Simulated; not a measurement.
**Te3As: one candidate structure**

Where does Te3As go from the start given, Cu3Au (L1_2) type (Pm-3m, No. 221)?

Method: DFT r2SCAN, scalar-relativistic, plane waves, PAW.

### Step 1. The starting structure

It takes space group Pm-3m (No. 221, cubic). The conventional cell has a = 4.888 Å, b = 4.888 Å, c = 4.888 Å, α = 90.00°, β = 90.00°, γ = 90.00°. Te (site symmetry 4/mmm) is surrounded by 8 Te at 3.46 Å and 4 As at 3.46 Å. Around As (site symmetry m-3m) lie 12 Te at 3.46 Å.

Coordinates:

```cif
data_structure
_symmetry_space_group_name_H-M 'P 1'
_symmetry_Int_Tables_number 1
_cell_length_a 4.8879
_cell_length_b 4.8879
_cell_length_c 4.8879
_cell_angle_alpha 90.000
_cell_angle_beta 90.000
_cell_angle_gamma 90.000
_cell_volume 116.78
loop_
_atom_site_label
_atom_site_type_symbol
_atom_site_fract_x
_atom_site_fract_y
_atom_site_fract_z
_atom_site_occupancy
Te1 Te 0.00000 0.50000 0.50000 1
Te2 Te 0.50000 0.00000 0.50000 1
Te3 Te 0.50000 0.50000 0.00000 1
As1 As 0.00000 0.00000 0.00000 1
```

### Step 2. A first look at the start

input.yaml reads:

```yaml
crystal:
  lattice:
    - [4.8878898664, 0.0, 0.0]
    - [0.0, 4.8878898664, 0.0]
    - [0.0, 0.0, 4.8878898664]
  atoms:
    - { symbol: Te, position: [0.0, 0.5, 0.5] }
    - { symbol: Te, position: [0.5, 0.0, 0.5] }
    - { symbol: Te, position: [0.5, 0.5, 0.0] }
    - { symbol: As, position: [0.0, 0.0, 0.0] }
basis:
  ecutwfc: 500
kpoints:
  mp_grid: { grid: [4, 4, 4] }
hamiltonian:
  xc: r2scan
scf:
  occupations: { method: gaussian, width: 0.1 }
  lower_state_search: "off"
output:
  forces: true
  stress: true
  eigenvalues: true
```

On the command line:

```sh
> dft run input.yaml --threads 1 --pin off --max-ram 2560MiB --backend cpu --events-out ev --progress --plain --runs-dir out
```

The log of the run (excerpt; [...] marks lines left out):

```text
Warning: RAYON_NUM_THREADS=1 ignored (pool sized by the plan → 1); use --threads N
[...]
Pseudopotentials: kind: paw
Pseudopotential: Te, paw, valence charge 16, recommended cutoff 500 eV (meta_gga), Te.paw
Pseudopotential: As, paw, valence charge 15, recommended cutoff 500 eV (meta_gga), As.paw
Functional definition: r2SCAN
[...]
Crystal: 4 atoms, lattice volume = 116.779 Å³
Basis set: ecut = 500 eV, 2945 PW (Γ), exchange–correlation on 144×144×144 points (64 copies of the dense FFT grid, shifted against one another)
Bands: 38, of which v1, the nominal top of the filled ones, is band 32 counted from 1 (31 counted from 0)
Symmetry: 48 space group operations
Space group: Pm-3m (ITA 221), of the structure as read, at distance tolerance 4.9e-5 Å
k-points: 10 of 64
[...]
SCF iter   1: F=-25845.971086 eV  HF=-25845.962685 eV  |F-HF|=8.40e-3  |Δ(HF+E_count)|=         —  Δρ=2.93e-3  dr2=1.20e-2  dr2_τ=8.18e-4  ethr=1.77e-3  ⟨swp⟩=7.6  Hψ=1638  notcnv=0  defer=1
[...]
SCF iter   7: F=-25845.977891 eV  HF=-25845.977891 eV  |F-HF|=3.14e-8  |Δ(HF+E_count)|=   6.82e-8  Δρ=6.88e-6  dr2=6.50e-8  dr2_τ=5.16e-10  ethr=1.59e-10  ⟨swp⟩=9.7  Hψ=1762  notcnv=0
[...]
SCF converged after 7 iterations
Free energy (F): -25845.977891 eV
[...]
E sigma→0 (E₀):  -25845.961795 eV
Entropy (-TS):   -0.032192 eV (-8.048 meV/atom)
Fermi energy:    9.501771 eV
[...]
--- Forces (eV/Å), atoms counted from 1 ---
  atom   1  Te     0.00000000     0.00000000     0.00000000
  atom   2  Te    -0.00000000    -0.00000000     0.00000000
  atom   3  Te     0.00000000    -0.00000000     0.00000000
  atom   4  As    -0.00000000     0.00000000     0.00000000
[...]
--- Stress (GPa, compression-positive) ---
       -5.372885      -0.000000       0.000000
       -0.000000      -5.372885      -0.000000
        0.000000       0.000000      -5.372885
  P = ⅓ Tr σ = -5.3729 GPa (-53.729 kbar)
--- Band table (eV; the first three rows and the last of 10) ---
[...]
```

Run time: 3.5 s. Hardware: 1 thread of Intel Xeon 6975P-C (Granite Rapids), shared host; peak memory 0.62 GiB.

Read-out: pressure -5.4 GPa, largest force 0.00 eV/Å, gap on this mesh none (metal). With stress or forces this large, a rough relaxation on a coarse mesh goes ahead of the careful one.

### Step 3. Coarse relaxation

Edit input.yaml of step 2 so:

```diff
@@ -23 +23,6 @@
   eigenvalues: true
+relax:
+  adjacent_minimum: "off"
+  f_tol: 0.04
+  max_steps: 70
+  cell: { stress_tol: 0.4 }
```

On the command line:

```sh
> dft run input.yaml --threads 1 --pin off --max-ram 2560MiB --backend cpu --events-out ev --progress --plain --runs-dir out
```

The log of the run:

```text
Warning: RAYON_NUM_THREADS=1 ignored (pool sized by the plan → 1); use --threads N
Engine: dft, x86_64-unknown-linux-gnu
[... 4 set-up lines as earlier in the session ...]
  parameter k0 = 0.174
  parameter k1 = 0.065
  parameter a1 = 4.9479
  exchange = r2scan_x(k0 = k0, k1 = k1, a1 = a1)
  correlation = r2scan_c
Crystal: 4 atoms, lattice volume = 116.779 Å³
Basis set: ecut = 500 eV, 2945 PW (Γ), exchange–correlation on 144×144×144 points (64 copies of the dense FFT grid, shifted against one another)
Bands: 38, of which v1, the nominal top of the filled ones, is band 32 counted from 1 (31 counted from 0)
[... 2 set-up lines as earlier in the session ...]
k-points: 10 of 64
Non-local potential: Te, projectors of the file, l = 0: 2, l = 1: 2, l = 2: 2, l = 3: 2
Non-local potential: As, projectors of the file, l = 0: 2, l = 1: 2, l = 2: 3, l = 3: 1
PAW form: soft (Blöchl's): semilocal exchange-correlation on the pseudo side does not see the compensation charge
PAW frozen core: Te, regenerated for the run's functional (the file was generated under x = pbe(κ = 0.804, μ = 0.2195149727645171), c = pbe(β = 0.06672455060314922))
PAW frozen core: As, regenerated for the run's functional (the file was generated under x = pbe(κ = 0.804, μ = 0.2195149727645171), c = pbe(β = 0.06672455060314922))
PAW one-centre angular grid: Te, 590 points (default); XC on 160 Gauss nodes
PAW one-centre angular grid: As, 590 points (default); XC on 160 Gauss nodes
Initial density: superposition of atomic densities (neutral atoms: chi_scale 0, normalization atom), corrected by the library's trained network
Initial wavefunctions: pseudopotential atomic-orbital guess
Functional: x = r2scan, c = r2scan; τ floored in thin density (d = 2e-4 eV/Å³)
SCF iter   1: F=-25845.971086 eV  HF=-25845.962685 eV  |F-HF|=8.40e-3  |Δ(HF+E_count)|=         —  Δρ=2.93e-3  dr2=1.20e-2  dr2_τ=8.18e-4  ethr=1.77e-3  ⟨swp⟩=7.6  Hψ=1638  notcnv=0  defer=1
preconditioner: auto → Kerker (q_TF=auto, 2.462 Å⁻¹)  [metal: Δε(μ)=0.068 eV  Ē_g=8.541 eV  σ=0.100 eV  W_gap=0.37  n_scr=26 (ndim 8)  ℏωp=16.5 eV  f_vac=0.000  D(μ)=6.72/eV (n_scr^D=80)]
SCF iter   2: F=-25845.976256 eV  HF=-25845.976010 eV  |F-HF|=2.45e-4  |Δ(HF+E_count)|=   1.33e-2  Δρ=1.80e-3  dr2=4.09e-3  dr2_τ=8.51e-5  ethr=1.91e-5  ⟨swp⟩=2.0  Hψ=689  notcnv=0  defer=12
SCF iter   3: F=-25845.977383 eV  HF=-25845.976974 eV  |F-HF|=4.09e-4  |Δ(HF+E_count)|=   9.64e-4  Δρ=1.07e-3  dr2=1.45e-3  dr2_τ=2.79e-5  ethr=6.49e-6  ⟨swp⟩=2.2  Hψ=488  notcnv=0  defer=12
SCF iter   4: F=-25845.977872 eV  HF=-25845.977840 eV  |F-HF|=3.15e-5  |Δ(HF+E_count)|=   8.66e-4  Δρ=2.12e-4  dr2=6.87e-5  dr2_τ=5.55e-7  ethr=2.30e-6  ⟨swp⟩=2.0  Hψ=522  notcnv=0  defer=12
SCF iter   5: F=-25845.977886 eV  HF=-25845.977887 eV  |F-HF|=3.38e-7  |Δ(HF+E_count)|=   4.63e-5  Δρ=8.12e-5  dr2=1.34e-5  dr2_τ=8.14e-8  ethr=1.09e-7  ⟨swp⟩=2.0  Hψ=483  notcnv=0  defer=12
SCF iter   6: F=-25845.977890 eV  HF=-25845.977891 eV  |F-HF|=1.94e-7  |Δ(HF+E_count)|=   4.01e-6  Δρ=1.82e-5  dr2=5.08e-7  dr2_τ=1.34e-8  ethr=2.12e-8  ⟨swp⟩=2.0  Hψ=520  notcnv=0  defer=12
SCF iter   7: F=-25845.977891 eV  HF=-25845.977891 eV  |F-HF|=3.14e-8  |Δ(HF+E_count)|=   6.82e-8  Δρ=6.88e-6  dr2=6.50e-8  dr2_τ=5.16e-10  ethr=1.59e-10  ⟨swp⟩=9.7  Hψ=1762  notcnv=0
SCF 1 converged in 7 iterations: F = -25845.977891 eV  dr2 = 6.50e-8
relax step   1: F+E_penalty+E_count = -25845.97789067 eV  Δ(F+E_penalty+E_count) = +0.000e0 eV  max|allowed force component| = 1.584e-29 eV/Å  Δτ_max = 0.0000 Å  P = -5.373 GPa  Ω = 116.779 Å³  (7 SCF iters, dr2 threshold 1.00e-7 eV, accepted)
Crystal: 4 atoms, lattice volume = 101.043 Å³
Basis set: ecut = 500 eV, 2553 PW (Γ), exchange–correlation on 144×144×144 points (64 copies of the dense FFT grid, shifted against one another)
Initial density: handed on by an earlier stage of this run
Initial wavefunctions: those handed on with the density
iter 1 solved again at ethr=1.15e-4 eV; its pass at ethr=3.10e-3 eV (dr2=7.23e-2 eV) is discarded
SCF iter   1: F=-25846.168626 eV  HF=-25846.013739 eV  |F-HF|=1.55e-1  |Δ(HF+E_count)|=         —  Δρ=4.56e-3  dr2=7.17e-2  dr2_τ=1.14e-1  ethr=1.15e-4  ⟨swp⟩=1.9  Hψ=1971  notcnv=0
preconditioner: auto → Resta (q_TF=auto, 2.522 Å⁻¹)  ε∞=4.6  [insulator: Δε(μ)=0.310 eV  Ē_g=9.298 eV  σ=0.100 eV  W_gap=0.89  n_scr=26 (ndim 8)  ℏωp=17.7 eV  f_vac=0.000  D(μ)=2.48/eV (n_scr^D=18)  ε∞_Penn≈4.6]
SCF iter   2: F=-25846.235142 eV  HF=-25846.235141 eV  |F-HF|=1.42e-6  |Δ(HF+E_count)|=   2.21e-1  Δρ=1.16e-3  dr2=2.67e-3  dr2_τ=2.30e-4  ethr=1.14e-4  ⟨swp⟩=2.1  Hψ=601  notcnv=0
SCF iter   3: F=-25846.236624 eV  HF=-25846.236359 eV  |F-HF|=2.65e-4  |Δ(HF+E_count)|=   1.22e-3  Δρ=5.92e-4  dr2=3.84e-4  dr2_τ=5.19e-6  ethr=4.24e-6  ⟨swp⟩=2.0  Hψ=583  notcnv=0
SCF iter   4: F=-25846.236735 eV  HF=-25846.236642 eV  |F-HF|=9.27e-5  |Δ(HF+E_count)|=   2.83e-4  Δρ=3.25e-4  dr2=9.25e-5  dr2_τ=1.21e-6  ethr=6.09e-7  ⟨swp⟩=2.0  Hψ=483  notcnv=0
SCF iter   5: F=-25846.236753 eV  HF=-25846.236749 eV  |F-HF|=4.31e-6  |Δ(HF+E_count)|=   1.07e-4  Δρ=5.43e-5  dr2=3.47e-6  dr2_τ=8.31e-8  ethr=1.47e-7  ⟨swp⟩=2.0  Hψ=494  notcnv=0
SCF iter   6: F=-25846.236754 eV  HF=-25846.236754 eV  |F-HF|=4.11e-8  |Δ(HF+E_count)|=   5.27e-6  Δρ=1.24e-5  dr2=1.29e-7  dr2_τ=3.47e-9  ethr=6.35e-10  ⟨swp⟩=9.1  Hψ=1751  notcnv=0
SCF 2 converged in 6 iterations: F = -25846.236754 eV  dr2 = 1.29e-7
relax step   2: F+E_penalty+E_count = -25846.23675422 eV  Δ(F+E_penalty+E_count) = -2.589e-1 eV  max|allowed force component| = 6.081e-30 eV/Å  Δτ_max = 0.0000 Å  P = +1.216 GPa  Ω = 101.043 Å³  energy of the carried Pulay correction = +1.775e-3 eV  (6 SCF iters, dr2 threshold 4.00e-7 eV, accepted)
Crystal: 4 atoms, lattice volume = 103.619 Å³
Basis set: ecut = 500 eV, 2601 PW (Γ), exchange–correlation on 144×144×144 points (64 copies of the dense FFT grid, shifted against one another)
iter 1 solved again at ethr=5.27e-6 eV; its pass at ethr=3.10e-3 eV (dr2=3.32e-3 eV) is discarded
SCF iter   1: F=-25846.240260 eV  HF=-25846.226741 eV  |F-HF|=1.35e-2  |Δ(HF+E_count)|=         —  Δρ=9.64e-4  dr2=3.40e-3  dr2_τ=3.82e-3  ethr=5.27e-6  ⟨swp⟩=1.7  Hψ=2058  notcnv=0
preconditioner: auto → Resta (q_TF=auto, 2.511 Å⁻¹)  ε∞=4.7  [insulator: Δε(μ)=0.150 eV  Ē_g=9.086 eV  σ=0.100 eV  W_gap=0.70  n_scr=26 (ndim 8)  ℏωp=17.5 eV  f_vac=0.000  D(μ)=3.14/eV (n_scr^D=26)  ε∞_Penn≈4.7]
SCF iter   2: F=-25846.243111 eV  HF=-25846.243086 eV  |F-HF|=2.43e-5  |Δ(HF+E_count)|=   1.63e-2  Δρ=1.87e-4  dr2=3.95e-5  dr2_τ=1.22e-5  ethr=5.27e-6  ⟨swp⟩=2.0  Hψ=534  notcnv=0
SCF iter   3: F=-25846.243133 eV  HF=-25846.243123 eV  |F-HF|=9.50e-6  |Δ(HF+E_count)|=   3.65e-5  Δρ=1.26e-4  dr2=1.98e-5  dr2_τ=2.06e-7  ethr=6.26e-8  ⟨swp⟩=2.0  Hψ=544  notcnv=0
SCF iter   4: F=-25846.243138 eV  HF=-25846.243135 eV  |F-HF|=2.72e-6  |Δ(HF+E_count)|=   1.19e-5  Δρ=6.52e-5  dr2=4.06e-6  dr2_τ=5.31e-8  ethr=3.15e-8  ⟨swp⟩=2.0  Hψ=491  notcnv=0
SCF iter   5: F=-25846.243138 eV  HF=-25846.243138 eV  |F-HF|=9.33e-8  |Δ(HF+E_count)|=   3.42e-6  Δρ=1.07e-5  dr2=1.51e-7  dr2_τ=2.31e-9  ethr=6.35e-10  ⟨swp⟩=4.9  Hψ=1752  notcnv=0
SCF 3 converged in 5 iterations: F = -25846.243138 eV  dr2 = 1.51e-7
relax step   3: F+E_penalty+E_count = -25846.24313849 eV  Δ(F+E_penalty+E_count) = -6.384e-3 eV  max|allowed force component| = 4.224e-30 eV/Å  Δτ_max = 0.0000 Å  P = -0.344 GPa  Ω = 103.619 Å³  energy of the carried Pulay correction = +1.467e-3 eV  (5 SCF iters, dr2 threshold 4.00e-7 eV, accepted)
Initial wavefunctions: pseudopotential atomic-orbital guess (no wavefunctions were taken with the density)
iter 1 solved again at ethr=4.87e-8 eV; its pass at ethr=3.10e-3 eV (dr2=3.07e-5 eV) is discarded
SCF iter   1: F=-25846.241994 eV  HF=-25846.241989 eV  |F-HF|=4.94e-6  |Δ(HF+E_count)|=         —  Δρ=5.03e-5  dr2=4.19e-7  dr2_τ=2.60e-6  ethr=4.87e-8  ⟨swp⟩=3.1  Hψ=2618  notcnv=0
preconditioner: auto → Resta (q_TF=auto, 2.511 Å⁻¹)  ε∞=4.7  [insulator: Δε(μ)=0.177 eV  Ē_g=9.105 eV  σ=0.100 eV  W_gap=0.77  n_scr=26 (ndim 8)  ℏωp=17.5 eV  f_vac=0.000  D(μ)=2.93/eV (n_scr^D=18)  ε∞_Penn≈4.7]
SCF iter   2: F=-25846.241996 eV  HF=-25846.241995 eV  |F-HF|=9.05e-7  |Δ(HF+E_count)|=   5.87e-6  Δρ=2.67e-5  dr2=1.56e-7  dr2_τ=2.93e-8  ethr=6.65e-10  ⟨swp⟩=2.4  Hψ=670  notcnv=0
SCF iter   3: F=-25846.241996 eV  HF=-25846.241996 eV  |F-HF|=2.15e-8  |Δ(HF+E_count)|=   9.39e-7  Δρ=4.42e-6  dr2=1.65e-8  dr2_τ=8.05e-10  ethr=2.47e-10  ⟨swp⟩=2.0  Hψ=493  notcnv=0
SCF iter   4: F=-25846.241996 eV  HF=-25846.241996 eV  |F-HF|=6.80e-10  |Δ(HF+E_count)|=   2.51e-8  Δρ=1.10e-6  dr2=1.40e-9  dr2_τ=4.91e-11  ethr=4.06e-12  ⟨swp⟩=5.5  Hψ=1636  notcnv=0
SCF 4 converged in 4 iterations: F = -25846.241996 eV  dr2 = 1.40e-9
relax step   4: F+E_penalty+E_count = -25846.24199628 eV  Δ(F+E_penalty+E_count) = +1.142e-3 eV  max|allowed force component| = 3.073e-30 eV/Å  Δτ_max = 0.0000 Å  P = -0.351 GPa  Ω = 103.619 Å³  stress off target by 3.51e-1 GPa  SCF on the basis re-selected at this cell (its energy is not comparable with the rows above)  (4 SCF iters)
basis re-selected at this cell: Δ(F+E_penalty+E_count) = +1.142e-3 eV, ΔP = -0.006 GPa vs the last step (what re-selecting the basis moved, of the pressure what is left beyond the Pulay correction that the steps carried, after the strain that the cell walked since its last selection, with what the two solves' SCF thresholds leave and, on support functions, any second-order correction that the steps lacked; it is no measure of the basis error at this ecutwfc). This SCF's stress stands 3.51e-1 GPa from its target on what of the cell is left free (relax.cell.stress_tol is 4.00e-1 GPa) and its largest allowed force component is 3.07e-30 eV/Å (relax.f_tol is 4.00e-2 eV/Å): within both
SCF converged after 4 iterations
Free energy (F): -25846.241996 eV
Harris-Foulkes:  -25846.241996 eV  (|F-HF|=6.80e-10)
Internal energy: -25846.227341 eV  (E = F + TS)
E sigma→0 (E₀):  -25846.234669 eV
Entropy (-TS):   -0.014655 eV (-3.664 meV/atom)
Fermi energy:    11.439252 eV
--- Per-component energies (eV) ---
  E_band       = -930.647162
  E_kinetic    = 640.702582
  E_local      = -4543.588462  (includes V_loc(G=0)·N_el)
  E_nonlocal   = -1603.076246
  E_hartree    = 2958.801112
  E_xc         = -417.884574
  E_vxc        = -417.908214  (∫ρ·V_xc dr)
  E_paw        = -15904.392334  (= ΣΔE_a)
  E_vpaw       = -949.611729  (= ΣTr[D̂ρ^β])
  E_aug_tail   = -0.000118  (compensation charges beyond the density's cutoff)
  E_vtau       = 25.230866  (kinetic-family band-sum trace: ∫τ·v_τ [+ j·A + Jᵃ·Aᵃ] dr)
  E_ewald      = -6976.186459
  E_core_change = -0.602841  (= ΣΔE_core)
  E_smearing   = -0.014655  (= −TS)
  E_closure    = 0.000000  (closes the sum)
  Σ components = -25846.241996   (vs F -25846.241996, Δ=0.00e0)
--- Forces (eV/Å), atoms counted from 1 ---
  atom   1  Te    -0.00000000    -0.00000000    -0.00000000
  atom   2  Te    -0.00000000    -0.00000000     0.00000000
  atom   3  Te     0.00000000     0.00000000     0.00000000
  atom   4  As    -0.00000000    -0.00000000     0.00000000
  max |Σ_I F_I| component: 2.43e-30 eV/Å
--- Stress (GPa, compression-positive) ---
       -0.350619       0.000000      -0.000000
        0.000000      -0.350619      -0.000000
       -0.000000      -0.000000      -0.350619
  P = ⅓ Tr σ = -0.3506 GPa (-3.506 kbar)
--- Band table (eV; the first three rows and the last of 10) ---
  k-point 0: bands = ["-26.8933", "-26.8933", "-26.8933", "-26.8829", "-26.8642", "-26.8642", "-26.8492", "-26.8492", "-26.8492", "-26.8482", "-26.8482", "-26.8294", "-26.8257", "-26.8257", "-26.8257", "-25.3077", "-25.3077", "-25.3077", "-25.3074", "-25.3074", "-3.3601", "1.3676", "1.3676", "1.7855", "5.7271", "5.7271", "5.7271", "10.7359", "10.7359", "10.7359", "10.9862", "10.9862", "10.9862", "15.2388", "15.2388", "15.2388", "15.5396", "16.2342"]
  k-point 1: bands = ["-26.8926", "-26.8836", "-26.8836", "-26.8783", "-26.8640", "-26.8597", "-26.8524", "-26.8499", "-26.8494", "-26.8494", "-26.8481", "-26.8355", "-26.8355", "-26.8337", "-26.8257", "-25.3078", "-25.3078", "-25.3077", "-25.3075", "-25.3074", "-2.9552", "0.0995", "1.4408", "1.7518", "6.1708", "6.1708", "7.5950", "9.4753", "9.4753", "9.9008", "10.1283", "11.2905", "11.2905", "13.7634", "14.1867", "14.1867", "16.6471", "16.9000"]
  k-point 2: bands = ["-26.8920", "-26.8712", "-26.8638", "-26.8616", "-26.8616", "-26.8593", "-26.8591", "-26.8591", "-26.8526", "-26.8506", "-26.8480", "-26.8479", "-26.8479", "-26.8407", "-26.8257", "-25.3080", "-25.3080", "-25.3077", "-25.3075", "-25.3073", "-1.9632", "-1.5111", "1.5180", "1.8157", "7.2231", "7.2231", "7.7881", "7.7881", "9.2746", "9.3601", "10.6033", "11.1456", "12.3537", "12.3537", "12.6309", "12.6309", "17.9004", "18.2873"]
  k-point 9: bands = ["-26.8760", "-26.8760", "-26.8760", "-26.8749", "-26.8749", "-26.8749", "-26.8633", "-26.8487", "-26.8487", "-26.8487", "-26.8444", "-26.8444", "-26.8296", "-26.8296", "-26.8296", "-25.3079", "-25.3079", "-25.3079", "-25.3072", "-25.3072", "-0.1307", "-0.1307", "-0.1307", "0.7303", "4.4877", "5.0948", "5.0948", "5.0948", "13.5832", "13.5832", "13.7876", "13.7876", "13.7876", "13.8011", "13.8011", "13.8011", "19.0613", "19.8821"]
--- Relaxed structure (3 steps of the walk, 3 accepted, 1 SCFs on fresh bases) ---
  F+E_penalty+E_count = -25846.24199628 eV   max|allowed force component| = 3.073e-30 eV/Å   (the final SCF, on the basis selected at the relaxed cell)
  cell:  # Å, volume = 103.6186 Å³
    - [4.696912975998922, 5.135813185032629e-34, -1.2839532962581571e-33]
    - [5.135813185032629e-34, 4.696912975998922, 0.0]
    - [-1.2839532962581571e-33, 0.0, 4.696912975998922]
  atoms:
    - { symbol: Te, position: [1.7238407036573173e-35, 0.5, 0.5] }
    - { symbol: Te, position: [0.5, 5.5409165474732916e-36, 0.5] }
    - { symbol: Te, position: [0.5, 0.5, 3.283506102206373e-36] }
    - { symbol: As, position: [1.7238407036535064e-35, -1.2518367014654046e-35, -1.6417530511038302e-36] }
```

It took 14 s on 1 thread of Intel Xeon 6975P-C (Granite Rapids), shared host; peak memory 0.64 GiB.

Step by step:

```
step  energy from step 1 (eV/cell)  largest force component (eV/Å)  pressure (GPa)  volume (Å³)
   1                        0.0000                          0.0000           -5.37       116.78
   2                       -0.2589                          0.0000            1.22       101.04
   3                       -0.2652                          0.0000           -0.34       103.62
   4                       -0.2641                          0.0000           -0.35       103.62
```

Step 1 is the start. Step 4 repeats the geometry before it on a plane-wave basis chosen anew for that cell, so its energy need not be comparable with the rows above.

|  | before | after | change |
| --- | --- | --- | --- |
| a (Å) | 4.888 | 4.697 | -3.9 % |
| b (Å) | 4.888 | 4.697 | -3.9 % |
| c (Å) | 4.888 | 4.697 | -3.9 % |
| volume (Å³/atom) | 29.19 | 25.90 | -11.3 % |
| shortest distance (Å) | 3.456 | 3.321 | -3.9 % |
| space group (0.01 Å) | Pm-3m | Pm-3m | same |

Forces and stress were held to the start's 48 operations: a distortion of lower symmetry was not tested.

(Part 1 of 2 ends here.)
